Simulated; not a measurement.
# Sc2C: what a guessed cell relaxes into

Where does this trial cell of Sc2C go when cell and atoms are let free?

Computed with an electronic-structure code (DFT PBE, scalar-relativistic, plane waves, PAW, unless a step's input says otherwise).

1 further run of the same task is left out (it didn't finish).

### Step 1. The structure to begin with

The structure is orthorhombic, space group Pnnm (No. 58). Conventional cell: a = 4.584 Å, b = 4.707 Å, c = 4.137 Å, α = 90.00°, β = 90.00°, γ = 90.00°. Sc (site symmetry m) has 2 Sc at 2.31 to 2.44 Å and 3 C at 2.37 to 2.45 Å in its first shell of neighbours. C (site symmetry 2/m) has 6 Sc at 2.37 to 2.45 Å in its first shell of neighbours.

As a file:

```cif
data_structure
_symmetry_space_group_name_H-M 'P 1'
_symmetry_Int_Tables_number 1
_cell_length_a 4.5836
_cell_length_b 4.7067
_cell_length_c 4.1375
_cell_angle_alpha 90.000
_cell_angle_beta 90.000
_cell_angle_gamma 90.000
_cell_volume 89.26
loop_
_atom_site_label
_atom_site_type_symbol
_atom_site_fract_x
_atom_site_fract_y
_atom_site_fract_z
_atom_site_occupancy
Sc1 Sc 0.96415 0.74321 0.00000 1
Sc2 Sc 0.03585 0.25679 0.00000 1
Sc3 Sc 0.53585 0.24321 0.50000 1
Sc4 Sc 0.46415 0.75679 0.50000 1
C1 C 0.00000 0.50000 0.50000 1
C2 C 0.50000 0.00000 0.00000 1
```

Recipe of the guess: random cell by space group and Wyckoff sites (Pnnm, No. 58). Lengths come from tabulated atomic sizes and are only a guess.

### Step 2. The guess as it stands, on a coarse mesh

Contents of input.yaml:

```yaml
crystal:
  lattice:
    - [4.58358098, 0.0, 0.0]
    - [0.0, 4.7066708, 0.0]
    - [0.0, 0.0, 4.13746272]
  atoms:
    - { symbol: Sc, position: [0.96415318, 0.74321371, 0.0] }
    - { symbol: Sc, position: [0.03584682, 0.25678629, 0.0] }
    - { symbol: Sc, position: [0.53584682, 0.24321371, 0.5] }
    - { symbol: Sc, position: [0.46415318, 0.75678629, 0.5] }
    - { symbol: C, position: [0.0, 0.5, 0.5] }
    - { symbol: C, position: [0.5, 0.0, 0.0] }
basis:
  ecutwfc: 420
kpoints:
  mp_grid: { grid: [4, 4, 4] }
hamiltonian:
  xc: pbe
scf:
  occupations: { method: gaussian, width: 0.1 }
  lower_state_search: "off"
output:
  forces: true
  stress: true
  eigenvalues: true
```

Command:

```console
$ dft run input.yaml --threads 1 --pin off --max-ram 2560MiB --backend cpu --events-out ev --progress --plain --runs-dir out
```

What it wrote, cut to the lines that bear on the results:

```text
[...]
SCF converged after 6 iterations
Free energy (F): -9043.403919 eV
[...]
E sigma→0 (E₀):  -9043.390232 eV
Entropy (-TS):   -0.027375 eV (-4.563 meV/atom)
Fermi energy:    12.003782 eV
[...]
--- Forces (eV/Å), atoms counted from 1 ---
  atom   1  Sc    -0.44136203     0.96546912     0.00000000
  atom   2  Sc     0.44136203    -0.96546912    -0.00000000
  atom   3  Sc     0.44136203     0.96546912     0.00000000
  atom   4  Sc    -0.44136203    -0.96546912    -0.00000000
  atom   5  C      0.00000000     0.00000000     0.00000000
  atom   6  C     -0.00000000     0.00000000    -0.00000000
[...]
--- Stress (GPa, compression-positive) ---
      -15.803591       0.000000      -0.000000
        0.000000      37.513370       0.000000
       -0.000000       0.000000      -9.266106
  P = ⅓ Tr σ = 4.1479 GPa (41.479 kbar)
--- Band table (eV; the first three rows and the last of 27) ---
[...]
```

Wall time 8.1 s (1 thread of Arm Neoverse N1, shared host); peak memory 0.36 GiB.

Read-out: pressure 4.1 GPa, largest force 1.06 eV/Å, gap on this mesh none (metal). A cheap, loose relaxation comes first.

### Step 3. Spin check on a coarse mesh

input.yaml, as its differences from that of step 2:

```diff
@@ -10,4 +10,4 @@
     - { symbol: Sc, position: [0.46415318, 0.75678629, 0.5] }
-    - { symbol: C, position: [0.0, 0.5, 0.5] }
-    - { symbol: C, position: [0.5, 0.0, 0.0] }
+    - { symbol: C, position: [0.0, 0.5, 0.5], spin: 1.0 }
+    - { symbol: C, position: [0.5, 0.0, 0.0], spin: 1.0 }
 basis:
@@ -25 +25,4 @@
   eigenvalues: true
+  populations: true
+magnetization:
+  spin_polarized: true
```

Command:

```console
$ dft run input.yaml --threads 1 --pin off --max-ram 2560MiB --backend cpu --events-out ev --progress --plain --runs-dir out
```

What it wrote, cut to the lines that bear on the results:

```text
[...]
SCF converged after 17 iterations
Magnetization: -0.0000 μB (26.0000 up, 26.0000 down)
Absolute magnetization: 0.0000 μB (∫|ρ↑−ρ↓|, with the PAW one-centre terms)
Spin contamination: 0.0000 ħ² per cell (⟨S²⟩ above its minimum at these occupations)
[...]
       -0.000000       0.000000      -9.266604
  P = ⅓ Tr σ = 4.1479 GPa (41.479 kbar)
--- Band table (eV; the first three rows and the last of 54) ---
[...]
--- Löwdin populations: 6 sites ---
  site symbol       q [e]    m [muB]
     0     Sc     10.4736    -0.0000
     1     Sc     10.4736    -0.0000
     2     Sc     10.4736    -0.0000
     3     Sc     10.4736    -0.0000
     4      C      4.9299    -0.0000
     5      C      4.9299    -0.0000
  spilling = 0.004725 (of n_electrons = 52.000000)
```

Run time: 41 s. Hardware: 1 thread of Arm Neoverse N1, shared host; peak memory 0.42 GiB.

Site by site:

```
atom  Löwdin electrons
 Sc1             10.47
 Sc2             10.47
 Sc3             10.47
 Sc4             10.47
  C5              4.93
  C6              4.93
```

The Löwdin counts miss 0.25 of the 52 electrons, which the atomic orbitals do not span, so they are no charges.

The same cell is solved with trial moments on C. The largest site moment that stays is 0.00 μB and the cell's total 0.00 μB. The workflow keeps spin only above 0.25 μB on a site, so the next run goes without spin.

[end of part 1 of 3]
